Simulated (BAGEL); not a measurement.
# [GeCl3]− (SMILES [Cl][Ge-]([Cl])[Cl]): levels of theory compared

We compute a comparison of 4 runs (B3LYP/cc-pVDZ, PBE0/cc-pVDZ, B3LYP/6-31G*, RI-MP2/cc-pVDZ) of [GeCl3]−. 

The calculation is run with BAGEL 1.2.2.

### 1 Starting point

[GeCl3]−: 4 atoms, total charge -1, spin state singlet. SMILES: `[Cl][Ge-]([Cl])[Cl]`. The shape comes from GFN2-xTB, which is rough for such elements, and wasn't checked as a minimum.

Bond lengths: Ge1–Cl2 2.315 Å, Ge1–Cl3 2.314 Å, Ge1–Cl4 2.319 Å. Angles: Cl2–Ge1–Cl3 96.6°, Cl2–Ge1–Cl4 97.8°, Cl3–Ge1–Cl4 97.8°.

### 2 A single-point energy at B3LYP/cc-pVDZ (density fitting with qzvpp-jkfit) (run 1)

input.json reads:

```json
{ "bagel": [

{
  "title": "molecule",
  "basis": "cc-pvdz.json",
  "df_basis": "qzvpp-jkfit",
  "angstrom": "true",
  "geometry": [
    { "atom": "Ge", "xyz": [      -0.027940,      -0.029210,       0.862750 ] },
    { "atom": "Cl", "xyz": [       2.010860,      -0.009880,      -0.232880 ] },
    { "atom": "Cl", "xyz": [      -0.954550,       1.764370,      -0.268570 ] },
    { "atom": "Cl", "xyz": [      -1.028380,      -1.725280,      -0.361300 ] }
  ]
},

{ "title": "ks", "xc_func": "b3lyp", "charge": -1 },

{ "title": "print", "file": "orbitals.molden", "orbitals": "true" }

]}
```

The basis set cc-pVDZ is read from a file made from the Basis Set Exchange's data (not shown).

The run is started by

```sh
$ BAGEL_NUM_THREADS=1 BAGEL input.json > input.out
```

Log:

```text
* using 1 threads per process

  ===============================================================
  ===============================================================

  *** Geometry ***

  { "atom" : "Ge", "xyz" : [     -0.052799,     -0.055199,      1.630361 ] },
  { "atom" : "Cl", "xyz" : [      3.799975,     -0.018670,     -0.440079 ] },
  { "atom" : "Cl", "xyz" : [     -1.803838,      3.334176,     -0.507524 ] },
  { "atom" : "Cl", "xyz" : [     -1.943357,     -3.260307,     -0.682758 ] },

  Number of auxiliary basis functions:      650

  Since a DF basis is specified, we compute 2- and 3-index integrals:
    o Being stored without compression. Storage requirement is 0.034 GB

  Number of basis functions:       81
  Number of electrons      :       83

    * METHOD: MOLECULE                             0.36

  *** Kohn-Sham DFT ***

    * Removing 6823 points whose weight is below 1.00e-10
    * Grid points: 52801

  === Nuclear Repulsion ===
   504.7687614008

       - DIIS with orbital gradients will be used.

  === KS iteration (b3lyp / cc-pvdz.json) ===
      0      -3436.21442888          0.12238235           0.30
      1      -3369.27615414          0.18102580           0.29
      2      -3415.55125293          0.08345299           0.30
      3      -3449.18036433          0.08408848           0.29
      4      -3374.09203875          0.17256892           0.29
      5      -3407.11555659          0.29357006           0.29
      6      -3374.74356513          0.17992476           0.29
      7      -3382.60033877          0.24448612           0.29
      8      -3435.85984271          0.12472492           0.29
      9      -3453.64871042          0.05155503           0.29
     10      -3456.89017578          0.02931567           0.29
     11      -3457.61604167          0.01444650           0.29
     12      -3457.87621317          0.00444358           0.29
     13      -3457.90153232          0.00159803           0.29
     14      -3457.90357157          0.00046475           0.29
     15      -3457.90380238          0.00010231           0.29
     16      -3457.90381558          0.00001569           0.29
     17      -3457.90381579          0.00000970           0.30
     18      -3457.90381592          0.00000162           0.31
     19      -3457.90381592          0.00000047           0.29
     20      -3457.90381592          0.00000027           0.29
     21      -3457.90381592          0.00000003           0.29
     22      -3457.90381592          0.00000001           0.29
     23      -3457.90381592          0.00000000           0.30
    * SCF iteration converged.

    * Permanent dipole moment:
           (    0.026210,     0.024261,    -0.888519) a.u.

    * METHOD: KS                                   7.23

    * METHOD: PRINT                                0.01

  ===============================================================
```

Run time: 7.8 s. Hardware: 1 thread of Arm Neoverse V2, shared host; peak memory 0.29 GiB.

### 3 The energy at PBE0/cc-pVDZ (density fitting with qzvpp-jkfit) (run 2)

Changes to input.json since step 2:

```diff
@@ -6,3 +6,3 @@
   "df_basis": "qzvpp-jkfit",
-  "angstrom": "true",
+  "angstrom": true,
   "geometry": [
@@ -15,5 +15,5 @@
 
-{ "title": "ks", "xc_func": "b3lyp", "charge": -1 },
+{ "title": "ks", "xc_func": "pbe0", "charge": -1 },
 
-{ "title": "print", "file": "orbitals.molden", "orbitals": "true" }
+{ "title": "print", "file": "orbitals.molden", "orbitals": true }
```

The basis set cc-pVDZ is read from a file made from the Basis Set Exchange's data (not shown).

The run is started by

```sh
$ BAGEL_NUM_THREADS=1 BAGEL input.json > input.out
```

Log:

```text
* using 1 threads per process

  ===============================================================
  ===============================================================

  *** Geometry ***

  { "atom" : "Ge", "xyz" : [     -0.052799,     -0.055199,      1.630361 ] },
  { "atom" : "Cl", "xyz" : [      3.799975,     -0.018670,     -0.440079 ] },
  { "atom" : "Cl", "xyz" : [     -1.803838,      3.334176,     -0.507524 ] },
  { "atom" : "Cl", "xyz" : [     -1.943357,     -3.260307,     -0.682758 ] },

  Number of auxiliary basis functions:      650

  Since a DF basis is specified, we compute 2- and 3-index integrals:
    o Being stored without compression. Storage requirement is 0.034 GB

  Number of basis functions:       81
  Number of electrons      :       83

    * METHOD: MOLECULE                             0.36

  *** Kohn-Sham DFT ***

    * Removing 6823 points whose weight is below 1.00e-10
    * Grid points: 52801

  === Nuclear Repulsion ===
   504.7687614008

       - DIIS with orbital gradients will be used.

  === KS iteration (pbe0 / cc-pvdz.json) ===
      0      -3435.46845683          0.12224894           0.33
      1      -3369.22782721          0.18073460           0.32
      2      -3414.95371129          0.08349626           0.32
      3      -3448.81326893          0.08160526           0.31
      4      -3381.69720292          0.23419896           0.31
      5      -3422.39022333          0.23628034           0.31
      6      -3397.91501570          0.29528126           0.32
      7      -3423.46639376          0.22976508           0.31
      8      -3432.99647081          0.12910018           0.31
      9      -3455.07650592          0.03596383           0.31
     10      -3456.55569912          0.02842961           0.31
     11      -3457.05603525          0.00686207           0.31
     12      -3457.09749978          0.00228071           0.31
     13      -3457.10200502          0.00048640           0.30
     14      -3457.10231105          0.00009813           0.31
     15      -3457.10232345          0.00001382           0.31
     16      -3457.10232380          0.00000321           0.31
     17      -3457.10232381          0.00000110           0.31
     18      -3457.10232382          0.00000020           0.31
     19      -3457.10232382          0.00000007           0.31
     20      -3457.10232382          0.00000002           0.31
     21      -3457.10232382          0.00000000           0.32
    * SCF iteration converged.

    * Permanent dipole moment:
           (    0.025748,     0.023763,    -0.876120) a.u.

    * METHOD: KS                                   7.06

    * METHOD: PRINT                                0.01

  ===============================================================
```

It took 7.8 s on 1 thread of Arm Neoverse V2, shared host; peak memory 0.29 GiB.

### 4 A single-point energy at B3LYP/6-31G(d) (density fitting with qzvpp-jkfit, spherical functions) (run 3)

Changes to input.json since step 3:

```diff
@@ -4,3 +4,3 @@
   "title": "molecule",
-  "basis": "cc-pvdz.json",
+  "basis": "6-31gs.json",
   "df_basis": "qzvpp-jkfit",
@@ -15,3 +15,3 @@
 
-{ "title": "ks", "xc_func": "pbe0", "charge": -1 },
+{ "title": "ks", "xc_func": "b3lyp", "charge": -1 },
```

The basis set 6-31G* is read from a file made from the Basis Set Exchange's data (not shown).

The run is started by

```sh
$ BAGEL_NUM_THREADS=1 BAGEL input.json > input.out
```

Log:

```text
* using 1 threads per process

  ===============================================================
  ===============================================================

  *** Geometry ***

  { "atom" : "Ge", "xyz" : [     -0.052799,     -0.055199,      1.630361 ] },
  { "atom" : "Cl", "xyz" : [      3.799975,     -0.018670,     -0.440079 ] },
  { "atom" : "Cl", "xyz" : [     -1.803838,      3.334176,     -0.507524 ] },
  { "atom" : "Cl", "xyz" : [     -1.943357,     -3.260307,     -0.682758 ] },

  Number of auxiliary basis functions:      650

  Since a DF basis is specified, we compute 2- and 3-index integrals:
    o Being stored without compression. Storage requirement is 0.038 GB

  Number of basis functions:       86
  Number of electrons      :       83

    * METHOD: MOLECULE                             0.40

  *** Kohn-Sham DFT ***

    * Removing 6823 points whose weight is below 1.00e-10
    * Grid points: 52801

  === Nuclear Repulsion ===
   504.7687614008

       - DIIS with orbital gradients will be used.

  === KS iteration (b3lyp / 6-31gs.json) ===
      0      -3358.16622107          0.13863400           0.33
      1      -3169.38686034          0.19502417           0.32
      2      -3295.54139532          0.11166431           0.32
      3      -3350.34857353          0.13134940           0.33
      4      -3451.77131170          0.06587105           0.32
      5      -3376.80820907          0.15260051           0.33
      6      -3371.72189438          0.16402789           0.33
      7      -3373.40686788          0.15586400           0.34
      8      -3431.08455569          0.14150561           0.33
      9      -3451.30398103          0.07158664           0.33
[... 14 lines of this table left out ...]
     24      -3457.57990463          0.00000013           0.33
     25      -3457.57990463          0.00000003           0.33
     26      -3457.57990463          0.00000001           0.34
     27      -3457.57990463          0.00000001           0.33
    * SCF iteration converged.

    * Permanent dipole moment:
           (    0.026307,     0.024275,    -0.893679) a.u.

    * METHOD: KS                                   9.38

    * METHOD: PRINT                                0.01

  ===============================================================
```

Run time: 10 s. Hardware: 1 thread of Arm Neoverse V2, shared host; peak memory 0.31 GiB.

### 5 A single-point energy at RI-MP2/cc-pVDZ (density fitting with qzvpp-jkfit) (run 4)

input.json reads:

```json
{ "bagel" : [

{
  "title" : "molecule",
  "basis" : "cc-pvdz.json",
  "df_basis" : "qzvpp-jkfit",
  "angstrom" : "true",
  "geometry" : [
    { "atom" : "Ge", "xyz" : [   -0.027940,   -0.029210,    0.862750 ] },
    { "atom" : "Cl", "xyz" : [    2.010860,   -0.009880,   -0.232880 ] },
    { "atom" : "Cl", "xyz" : [   -0.954550,    1.764370,   -0.268570 ] },
    { "atom" : "Cl", "xyz" : [   -1.028380,   -1.725280,   -0.361300 ] }
  ]
},
{ "title" : "hf", "charge" : -1 },
{ "title" : "mp2", "charge" : -1, "ncore" : 24 }

]}
```

The basis set cc-pVDZ is read from a file made from the Basis Set Exchange's data (not shown).

The run is started by

```sh
$ BAGEL_NUM_THREADS=1 BAGEL input.json > input.out
```

Log:

```text
* using 1 threads per process

  ===============================================================
  ===============================================================

  *** Geometry ***

  { "atom" : "Ge", "xyz" : [     -0.052799,     -0.055199,      1.630361 ] },
  { "atom" : "Cl", "xyz" : [      3.799975,     -0.018670,     -0.440079 ] },
  { "atom" : "Cl", "xyz" : [     -1.803838,      3.334176,     -0.507524 ] },
  { "atom" : "Cl", "xyz" : [     -1.943357,     -3.260307,     -0.682758 ] },

  Number of auxiliary basis functions:      650

  Since a DF basis is specified, we compute 2- and 3-index integrals:
    o Being stored without compression. Storage requirement is 0.034 GB

  Number of basis functions:       81
  Number of electrons      :       83

    * METHOD: MOLECULE                             0.35

  *** RHF ***

  === Nuclear Repulsion ===
   504.7687614008

      * DIIS with orbital gradients will be used.

  === RHF iteration (cc-pvdz.json) ===
      0      -3453.92268023          0.00842667           0.15
      1      -3454.03245249          0.00466205           0.14
      2      -3454.05648112          0.00080737           0.14
      3      -3454.05786423          0.00025319           0.14
      4      -3454.05807889          0.00007970           0.14
      5      -3454.05810209          0.00001577           0.14
      6      -3454.05810288          0.00000369           0.14
      7      -3454.05810290          0.00000079           0.14
      8      -3454.05810291          0.00000020           0.14
      9      -3454.05810291          0.00000006           0.14
     10      -3454.05810291          0.00000002           0.14
     11      -3454.05810291          0.00000001           0.14
    * SCF iteration converged.

    * Permanent dipole moment:
           (    0.029047,     0.027010,    -0.976918) a.u.

    * METHOD: HF                                   1.90

  *** RHF ***

  === Nuclear Repulsion ===
   504.7687614008

      * DIIS with orbital gradients will be used.

  === RHF iteration (cc-pvdz.json) ===
      0      -3454.05810291          0.00000000           0.14
    * SCF iteration converged.

    * Permanent dipole moment:
           (    0.029047,     0.027010,    -0.976918) a.u.

  === DF-MP2 calculation ===

    * freezing 24 orbitals
    * 3-index integral transformation done
    * assembly done

      MP2 correlation energy:   -0.4998111287      0.04

      MP2 total energy:       -3454.5579140348

    * METHOD: MP2                                  0.32

  ===============================================================
```

Wall time 2.8 s (1 thread of Arm Neoverse V2, shared host); peak memory 0.17 GiB.

### 6 All runs side by side

| run | level | frozen core orbitals | energy (Eh) | HOMO energy (eV) | LUMO energy (eV) | HOMO–LUMO gap (eV) | wall time |
| --- | --- | --- | --- | --- | --- | --- | --- |
| 1 | B3LYP/cc-pVDZ (density fitting with qzvpp-jkfit) | – | -3457.903816 | -1.96 | 4.31 | 6.27 | 7.8 s |
| 2 | PBE0/cc-pVDZ (density fitting with qzvpp-jkfit) | – | -3457.102324 | -2.22 | 4.42 | 6.64 | 7.8 s |
| 3 | B3LYP/6-31G* (density fitting with qzvpp-jkfit, spherical functions) | – | -3457.579905 | -2.13 | 4.01 | 6.15 | 10 s |
| 4 | RI-MP2/cc-pVDZ (density fitting with qzvpp-jkfit) | 24 | -3454.557914 | – | – | – | 2.8 s |

### 7 Outcome

| quantity | value |
| --- | --- |
| run 4: total energy | -3454.55791 Eh |
| run 4: correlation energy (24 core orbitals frozen) | -499.8 mEh |

**Reading.** Over runs 1, 2, 3 the HOMO–LUMO gap runs from 6.15 eV (B3LYP/6-31G*) to 6.64 eV (PBE0/cc-pVDZ). The two ends differ in method and basis. The empty levels of an anion lie above zero and hang on the basis. Totals of different functionals can't be ranked against each other. All runs together took 29 s, the longest 10 s.
